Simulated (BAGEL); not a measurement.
# B3LYP/6-31G(d) (density fitting with qzvpp-jkfit, spherical functions) run of BNH3SF (SMILES NB(F)S)

Aim: the energy change on altering one bond length of BNH3SF at B3LYP/6-31G* (density fitting with qzvpp-jkfit, spherical functions), from 2 runs. 

The results are computed with BAGEL 1.2.2.

2 further runs of the same task are left out: 2 set aside as unsound or not needed.

## 1. The structure to begin with

BNH3SF: 7 atoms, total charge 0, spin state singlet. SMILES: `NB(F)S`. Geometry: relaxed at GFN2-xTB. This is one conformer, not always the lowest.

Bond lengths: N1–B2 1.389 Å, B2–F3 1.331 Å, B2–S4 1.812 Å, N1–H5 1.004 Å, N1–H6 1.006 Å, S4–H7 1.327 Å. Angles: N1–B2–F3 118.2°, N1–B2–S4 123.5°, F3–B2–S4 118.2°, B2–N1–H5 125.3°, B2–N1–H6 121.2°, B2–S4–H7 96.6°, H5–N1–H6 113.5°.

## 2. The energy at B3LYP/6-31G(d) (density fitting with qzvpp-jkfit, spherical functions)

Input file input.json:

```json
{ "bagel" : [

{
  "title" : "molecule",
  "basis" : "6-31gs.json",
  "df_basis" : "qzvpp-jkfit",
  "angstrom" : true,
  "geometry" : [
    { "atom" : "N", "xyz" : [      -0.158770,       0.722100,       0.592520 ] },
    { "atom" : "B", "xyz" : [       0.223960,      -0.562120,       0.225210 ] },
    { "atom" : "F", "xyz" : [       0.639230,      -1.392210,       1.179430 ] },
    { "atom" : "S", "xyz" : [       0.182100,      -1.169880,      -1.481210 ] },
    { "atom" : "H", "xyz" : [      -0.489480,       1.430730,      -0.036570 ] },
    { "atom" : "H", "xyz" : [      -0.125280,       1.022070,       1.551710 ] },
    { "atom" : "H", "xyz" : [      -0.271750,      -0.050680,      -2.031090 ] }
  ]
},

{ "title" : "ks", "xc_func" : "b3lyp" },

{ "title" : "print", "file" : "orbitals.molden", "orbitals" : true }

]}
```

The basis set 6-31G* is read from a file made from the Basis Set Exchange's data (not shown).

Started as:

```bash
$ BAGEL_NUM_THREADS=1 BAGEL input.json > input.out
```

Standard output:

```text
* using 1 threads per process

  ===============================================================
  ===============================================================

  *** Geometry ***

  { "atom" : "N", "xyz" : [     -0.300032,      1.364571,      1.119701 ] },
  { "atom" : "B", "xyz" : [      0.423223,     -1.062253,      0.425585 ] },
  { "atom" : "F", "xyz" : [      1.207970,     -2.630896,      2.228800 ] },
  { "atom" : "S", "xyz" : [      0.344119,     -2.210753,     -2.799081 ] },
  { "atom" : "H", "xyz" : [     -0.924983,      2.703688,     -0.069107 ] },
  { "atom" : "H", "xyz" : [     -0.236745,      1.931432,      2.932307 ] },
  { "atom" : "H", "xyz" : [     -0.513533,     -0.095771,     -3.838204 ] },

  Number of auxiliary basis functions:      411

  Since a DF basis is specified, we compute 2- and 3-index integrals:
    o Being stored without compression. Storage requirement is 0.014 GB

  Number of basis functions:       66
  Number of electrons      :       40

    * METHOD: MOLECULE                             0.09

  *** Kohn-Sham DFT ***

    * Removing 12390 points whose weight is below 1.00e-10
    * Grid points: 91952

  === Nuclear Repulsion ===
   147.0208203882

       - DIIS with orbital gradients will be used.

  === KS iteration (b3lyp / 6-31gs.json) ===
      0       -553.22208954          0.13911959           0.16
      1       -517.93281176          0.16896619           0.15
      2       -527.92698196          0.21831392           0.16
      3       -560.85491254          0.15973021           0.15
      4       -573.71409582          0.12780713           0.14
      5       -575.81956070          0.10578840           0.14
      6       -575.36769071          0.11311879           0.14
      7       -538.35445015          0.27378740           0.14
      8       -575.77209325          0.08383998           0.13
      9       -579.12877693          0.03290639           0.14
     10       -579.45579016          0.01862422           0.15
     11       -579.55419187          0.00481853           0.14
     12       -579.55840795          0.00217489           0.13
     13       -579.56091150          0.00038345           0.13
     14       -579.56095660          0.00008844           0.13
     15       -579.56095844          0.00003509           0.13
     16       -579.56095871          0.00001772           0.13
     17       -579.56095879          0.00000541           0.13
     18       -579.56095880          0.00000185           0.13
     19       -579.56095880          0.00000037           0.13
     20       -579.56095880          0.00000011           0.13
     21       -579.56095880          0.00000005           0.14
     22       -579.56095880          0.00000001           0.13
    * SCF iteration converged.

    * Permanent dipole moment:
           (    0.399326,    -1.254746,    -0.170380) a.u.

    * METHOD: KS                                   3.46

    * METHOD: PRINT                                0.01

  ===============================================================
```

Run time: 3.9 s. Hardware: 1 thread of AMD EPYC 9R45 (Zen 5), shared host; peak memory 0.31 GiB.

## 3. The distorted shape at the same level

Input file calc.json:

```json
{ "bagel": [

{
  "title": "molecule",
  "basis": "6-31gs.json",
  "df_basis": "qzvpp-jkfit",
  "angstrom": true,
  "geometry": [
    { "atom": "N", "xyz": [      -0.350135,       1.364209,       0.776175 ] },
    { "atom": "B", "xyz": [       0.223960,      -0.562120,       0.225210 ] },
    { "atom": "F", "xyz": [       0.639230,      -1.392210,       1.179430 ] },
    { "atom": "S", "xyz": [       0.182100,      -1.169880,      -1.481210 ] },
    { "atom": "H", "xyz": [      -0.680845,       2.072839,       0.147085 ] },
    { "atom": "H", "xyz": [      -0.316645,       1.664179,       1.735365 ] },
    { "atom": "H", "xyz": [      -0.271750,      -0.050680,      -2.031090 ] }
  ]
},

{
  "title": "ks",
  "xc_func": "b3lyp"
},

{
  "title": "print",
  "file": "orbitals.molden",
  "orbitals": true
}

]}
```

The basis set 6-31G* is read from a file made from the Basis Set Exchange's data (not shown).

Started as:

```bash
$ BAGEL_NUM_THREADS=1 BAGEL calc.json > calc.out
```

Standard output:

```text
* using 1 threads per process

  ===============================================================
  ===============================================================

  *** Geometry ***

  { "atom" : "N", "xyz" : [     -0.661659,      2.577981,      1.466758 ] },
  { "atom" : "B", "xyz" : [      0.423223,     -1.062253,      0.425585 ] },
  { "atom" : "F", "xyz" : [      1.207970,     -2.630896,      2.228800 ] },
  { "atom" : "S", "xyz" : [      0.344119,     -2.210753,     -2.799081 ] },
  { "atom" : "H", "xyz" : [     -1.286611,      3.917098,      0.277950 ] },
  { "atom" : "H", "xyz" : [     -0.598372,      3.144843,      3.279365 ] },
  { "atom" : "H", "xyz" : [     -0.513533,     -0.095771,     -3.838204 ] },

  Number of auxiliary basis functions:      411

  Since a DF basis is specified, we compute 2- and 3-index integrals:
    o Being stored without compression. Storage requirement is 0.014 GB

  Number of basis functions:       66
  Number of electrons      :       40

    * METHOD: MOLECULE                             0.09

  *** Kohn-Sham DFT ***

    * Removing 11269 points whose weight is below 1.00e-10
    * Grid points: 93073

  === Nuclear Repulsion ===
   133.6400468141

       - DIIS with orbital gradients will be used.

  === KS iteration (b3lyp / 6-31gs.json) ===
      0       -538.74676293          0.12474416           0.15
      1       -469.36127953          0.15205600           0.14
      2       -540.98394449          0.16398742           0.14
      3       -557.80097292          0.10408258           0.13
      4       -575.79604319          0.07790543           0.13
      5       -577.33939769          0.04315710           0.13
      6       -578.71898368          0.04017337           0.13
      7       -579.20283723          0.02166353           0.14
      8       -579.18638095          0.02370097           0.14
      9       -579.40009168          0.00852779           0.13
     10       -579.43015126          0.00376159           0.13
     11       -579.43609291          0.00162959           0.13
     12       -579.43729019          0.00025543           0.13
     13       -579.43731990          0.00007028           0.13
     14       -579.43732189          0.00003549           0.14
     15       -579.43732231          0.00000900           0.14
     16       -579.43732234          0.00000149           0.14
     17       -579.43732234          0.00000042           0.14
     18       -579.43732234          0.00000026           0.14
     19       -579.43732234          0.00000004           0.14
     20       -579.43732234          0.00000002           0.13
     21       -579.43732234          0.00000001           0.13
    * SCF iteration converged.

    * Permanent dipole moment:
           (    0.150531,    -0.290855,     0.368531) a.u.

    * METHOD: KS                                   3.27

    * METHOD: PRINT                                0.01

  ===============================================================
```

Run time: 3.6 s. Hardware: 1 thread of AMD EPYC 9R45 (Zen 5), shared host; peak memory 0.31 GiB.

## 4. Results

At B3LYP/6-31G* (density fitting with qzvpp-jkfit, spherical functions):

| quantity | value |
| --- | --- |
| first shape: total energy | -579.56096 Eh |
| first shape: dipole moment | 3.37 D |
| first shape: HOMO energy | -6.92 eV |
| first shape: LUMO energy | 0.88 eV |
| first shape: HOMO–LUMO gap | 7.81 eV |
| distorted shape: total energy | -579.43732 Eh |
| distorted shape: dipole moment | 1.25 D |
| distorted shape: HOMO energy | -5.57 eV |
| distorted shape: LUMO energy | -0.49 eV |
| distorted shape: HOMO–LUMO gap | 5.08 eV |
| energy change with the N1–B2 bond stretched from 1.389 to 2.084 Å | 3.364 eV |

**Reading.** With the N1–B2 bond stretched from 1.389 to 2.084 Å the energy rises by 3.36 eV (78 kcal/mol). The first shape isn't relaxed at this level, so the change isn't measured from a minimum.
